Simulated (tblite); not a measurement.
# GFN2-xTB run of [CuN2H6]+ ([Cu(NH3)2]+)

What is the energy change on altering one bond length of [CuN2H6]+ ([Cu(NH3)2]+) at GFN2-xTB? Input form: a Python script.

The results are computed with tblite 0.8.0.

6 further runs of the same task are left out: 6 set aside as unsound or not needed.

## 1. The structure to begin with

The species is [CuN2H6]+ (9 atoms), meant as a singlet with charge +1. SMILES: `[NH3]->[Cu+]<-[NH3]`. Geometry: optimised at GFN2-xTB.

Bond lengths: Cu1–N2 1.978 Å, Cu1–N6 1.978 Å, N2–H3 1.019 Å, N2–H4 1.019 Å, N2–H5 1.019 Å, N6–H7 1.019 Å, N6–H8 1.019 Å, N6–H9 1.019 Å. Some angles: N2–Cu1–N6 180.0°, Cu1–N2–H3 111.2°, Cu1–N2–H4 111.2°, Cu1–N2–H5 111.2°, Cu1–N6–H7 111.2°, Cu1–N6–H8 111.2°, Cu1–N6–H9 111.2°, H3–N2–H4 107.7°, H3–N2–H5 107.7°, H4–N2–H5 107.7°.

## 2. Vibrational wavenumbers at GFN2-xTB

Contents of geom.xyz:

```xyz
9
start geometry
Cu     0.000370    -0.000210     0.000004
N     -0.003710    -0.014604     1.977543
H     -0.423773     0.835522     2.350788
H      0.943691    -0.080626     2.347072
H     -0.533502    -0.806784     2.338451
N      0.003795     0.014628    -1.977555
H     -0.945940     0.018076    -2.346923
H      0.478917    -0.805984    -2.350779
H      0.480141     0.839972    -2.338589
```

Contents of xtb_job.py:

```python
import json
import numpy as np
from tblite.interface import Calculator
from tblite.interface import symbols_to_numbers
from ase.data import atomic_masses

symbols = list(map(str, np.loadtxt("geom.xyz", skiprows=2, usecols=0, dtype=str, ndmin=1)))
numbers = np.array(symbols_to_numbers(symbols))
positions = np.loadtxt("geom.xyz", skiprows=2, usecols=(1, 2, 3), ndmin=2) / 0.529177210903

calc = Calculator("GFN2-xTB", numbers, positions, charge=1, uhf=0)
calc.set("verbosity", 0)
calc.set("accuracy", 0.01)
wfn = calc.singlepoint()
h = 0.005  # bohr
n = positions.size
H, D = np.zeros((n, n)), np.zeros((n, 3))
for a in range(n):
    g, d = [], []
    for sign in (1, -1):
        x = positions.ravel().copy()
        x[a] += sign * h
        calc.update(x.reshape(-1, 3))
        y = calc.singlepoint()
        g.append(y.get('gradient').ravel())
        d.append(y.get('dipole'))
    H[a], D[a] = (g[0] - g[1]) / (2 * h), (d[0] - d[1]) / (2 * h)
mass = np.repeat(atomic_masses[numbers], 3)
H = (H + H.T) / 2 / np.sqrt(np.outer(mass, mass))
# project out translations and rotations
com = positions - atomic_masses[numbers] @ positions / atomic_masses[numbers].sum()
T = [np.tile(v, len(numbers)) for v in np.eye(3)] + [np.cross(com, v).ravel() for v in np.eye(3)]
U, sv, _ = np.linalg.svd((np.array(T) * np.sqrt(mass)).T)
Q = U[:, (sv > 1e-3 * sv.max()).sum():]
w, V = np.linalg.eigh(Q.T @ H @ Q)
freq = np.sign(w) * np.sqrt(np.abs(w)) * 5140.487
inten = (((Q @ V).T / np.sqrt(mass)) @ D) ** 2
inten = inten.sum(axis=1) * 974.88
print(f"E = {wfn.get('energy'):.8f} Eh, max gradient {np.abs(wfn.get('gradient')).max():.2e} Eh/bohr")
print("mode   frequency/cm^-1   IR/(km/mol)")
for i, (v, s) in enumerate(zip(freq, inten), 1):
    print(f"{i:4d} {v:14.2f} {s:14.3f}")
zpe = freq[freq > 0].sum() / 2 / 219474.63
print(f"imaginary modes: {(freq < -10).sum()}, zero-point energy {zpe:.6f} Eh = {zpe * 2625.4996:.4f} kJ/mol")
out = {k: np.asarray(wfn.get(k)).tolist() for k in ("energy", "gradient", "charges", "dipole", "orbital-energies", "orbital-occupations")}
out.update(symbols=symbols, positions=(positions * 0.529177210903).tolist(), frequencies=freq.tolist(), intensities=inten.tolist(), zpe=zpe)
json.dump(out, open("results.json", "w"))
```

Started as:

```
$ python xtb_job.py
```

Log:

```text
E = -12.41726287 Eh, max gradient 2.31e-05 Eh/bohr
mode   frequency/cm^-1   IR/(km/mol)
   1          11.39          0.000
   2         102.56         13.802
   3         102.57         13.799
   4         251.59          0.000
   5         468.07          8.651
   6         539.77          0.001
   7         539.80          0.001
   8         576.88        180.822
   9         576.91        180.821
  10        1251.26        710.409
  11        1262.05          0.011
  12        1489.68        115.707
  13        1489.72        117.622
  14        1490.06          6.769
  15        1490.11          9.196
  16        3391.35          0.018
  17        3392.54          0.128
  18        3392.58          0.125
  19        3395.61         86.355
  20        3395.64         86.351
  21        3397.31         47.266
imaginary modes: 0, zero-point energy 0.072918 Eh = 191.4471 kJ/mol
```

It took 0.95 s on 1 thread of Intel Xeon at 2.50GHz (Skylake/Cascade Lake), shared host.

## 3. The distorted shape: energy and forces at GFN2-xTB

Contents of input.xyz:

```xyz
9
[Cu(NH3)2]+
Cu     0.424390     0.634143    -0.288044
N      0.420060     0.620083     1.689816
H     -0.000050     1.469703     2.063506
H      1.367300     0.553383     2.059436
H     -0.533340    -0.806660     2.337110
N      0.427310     0.648113    -2.264684
H     -0.522220     0.652043    -2.634594
H      0.902590    -0.171867    -2.639284
H      0.903790     1.473873    -2.624724
```

Contents of job.py:

```python
import json
import numpy as np
from tblite.interface import Calculator
from tblite.interface import symbols_to_numbers

symbols = list(map(str, np.loadtxt("input.xyz", skiprows=2, usecols=0, dtype=str, ndmin=1)))
numbers = np.array(symbols_to_numbers(symbols))
positions = np.loadtxt("input.xyz", skiprows=2, usecols=(1, 2, 3), ndmin=2) / 0.5291772

calculator = Calculator("GFN2-xTB", numbers, positions, charge=1, uhf=0)
calculator.set("accuracy", 0.1)
calculator.add("spin-polarization", 1.0)
wfn = calculator.singlepoint()

print(f"Energy: {wfn.get('energy') * 27.211386:.8f} eV")
eps = np.atleast_2d(wfn.get("orbital-energies")) * 27.211386
occ = np.atleast_2d(wfn.get("orbital-occupations"))
filled = occ.sum(axis=0) if eps.shape[0] == 1 else occ[0]
homo = np.nonzero(filled > 0.5)[0].max()
print("  MO   occupation   energy/eV")
for i in range(max(0, homo - 4), min(eps.shape[1], homo + 5)):
    print(f"{i + 1:4d} {filled[i]:10.4f} {eps[0, i]:12.4f}")
mu = wfn.get("dipole") * 2.541746
print(f"dipole: {np.linalg.norm(mu):.4f} D, components " + " ".join(f"{c:.4f}" for c in mu))
q = wfn.get("charges")
g = wfn.get("gradient")
print("atom     charge      dE/dx        dE/dy        dE/dz   (Eh/bohr)")
for i, s in enumerate(symbols):
    print(f"{s:<2}{i + 1:<3} {q[i]:9.4f} {g[i, 0]:12.7f} {g[i, 1]:12.7f} {g[i, 2]:12.7f}")
print(f"gradient norm {np.linalg.norm(g):.6f} Eh/bohr")
out = {k: np.asarray(wfn.get(k)).tolist() for k in ("energy", "gradient", "charges", "dipole", "orbital-energies", "orbital-occupations")}
out.update(symbols=symbols, positions=(positions * 0.529177210903).tolist())
json.dump(out, open("results.json", "w"))
```

Started as:

```
$ python job.py
```

Log:

```text
------------------------------------------------------------
  cycle        total energy    energy error   density error
------------------------------------------------------------
      1     -12.12293455193  -1.2213592E+01   1.4204694E-01
      2     -12.26268252488  -1.3974797E-01   8.2039473E-02
      3     -12.28890991441  -2.6227390E-02   5.7464724E-02
      4     -12.29576462488  -6.8547105E-03   4.3940523E-02
      5     -12.29406193118   1.7026937E-03   1.9206023E-02
      6     -12.29795998554  -3.8980544E-03   9.2821394E-03
      7     -12.29825492125  -2.9493571E-04   1.9255990E-03
      8     -12.29827568391  -2.0762669E-05   9.0344281E-04
      9     -12.29827805815  -2.3742389E-06   5.4919270E-04
     10     -12.29828107000  -3.0118456E-06   2.2923463E-04
     11     -12.29828159268  -5.2267853E-07   1.2757603E-04
     12     -12.29828181287  -2.2019677E-07   1.0261306E-05
     13     -12.29828181386  -9.8470920E-10   1.4494644E-06
------------------------------------------------------------

 total:                                   0.026 sec
Energy: -334.65329357 eV
  MO   occupation   energy/eV
   9     1.0000     -14.8268
  10     1.0000     -14.8142
  11     1.0000     -14.4020
  12     1.0000     -14.4012
  13     1.0000     -14.3701
  14     0.0000     -13.5946
  15     0.0000      -6.4346
  16     0.0000      -5.2161
  17     0.0000      -5.1507
dipole: 3.3946 D, components 1.6385 2.4539 -1.6784
atom     charge      dE/dx        dE/dy        dE/dz   (Eh/bohr)
Cu1      0.2232    0.0042261    0.0063423   -0.0117259
N 2     -0.2644    0.0229496    0.0345235   -0.0027640
H 3      0.2109    0.0053326    0.0081098   -0.0052379
H 4      0.2109    0.0055521    0.0079994   -0.0051966
H 5      0.2207   -0.0370837   -0.0555002    0.0230602
N 6     -0.2931   -0.0008193   -0.0011465    0.0011141
H 7      0.2302    0.0004575   -0.0000449    0.0000085
H 8      0.2303   -0.0002509    0.0003729    0.0000194
H 9      0.2313   -0.0003640   -0.0006562    0.0007222
gradient norm 0.084600 Eh/bohr
```

Wall time 1.1 s (1 thread of Intel Xeon at 2.50GHz (Skylake/Cascade Lake), shared host).

## 4. Outcome

At GFN2-xTB:

```
                                                         quantity         value
                                        first shape: total energy  -12.41726 Eh
                                         first shape: HOMO energy     -14.35 eV
                                         first shape: LUMO energy      -6.95 eV
                                       first shape: HOMO–LUMO gap       7.40 eV
                            first shape: largest force on an atom    0.001 eV/Å
                          first shape: lowest harmonic wavenumber       11 cm⁻¹
                         first shape: highest harmonic wavenumber     3397 cm⁻¹
                                   first shape: zero-point energy  191.4 kJ/mol
                                    distorted shape: total energy  -12.29828 Eh
                                     distorted shape: HOMO energy     -14.37 eV
                                     distorted shape: LUMO energy     -13.59 eV
                                   distorted shape: HOMO–LUMO gap       0.78 eV
                        distorted shape: largest force on an atom    3.631 eV/Å
energy change with the N2–H5 bond stretched from 1.019 to 1.834 Å      3.238 eV
```

With the N2–H5 bond stretched from 1.019 to 1.834 Å the energy rises by 3.24 eV (312 kJ/mol). All 21 modes (first shape) are real, though the softest (11 cm⁻¹) is within numerical noise.
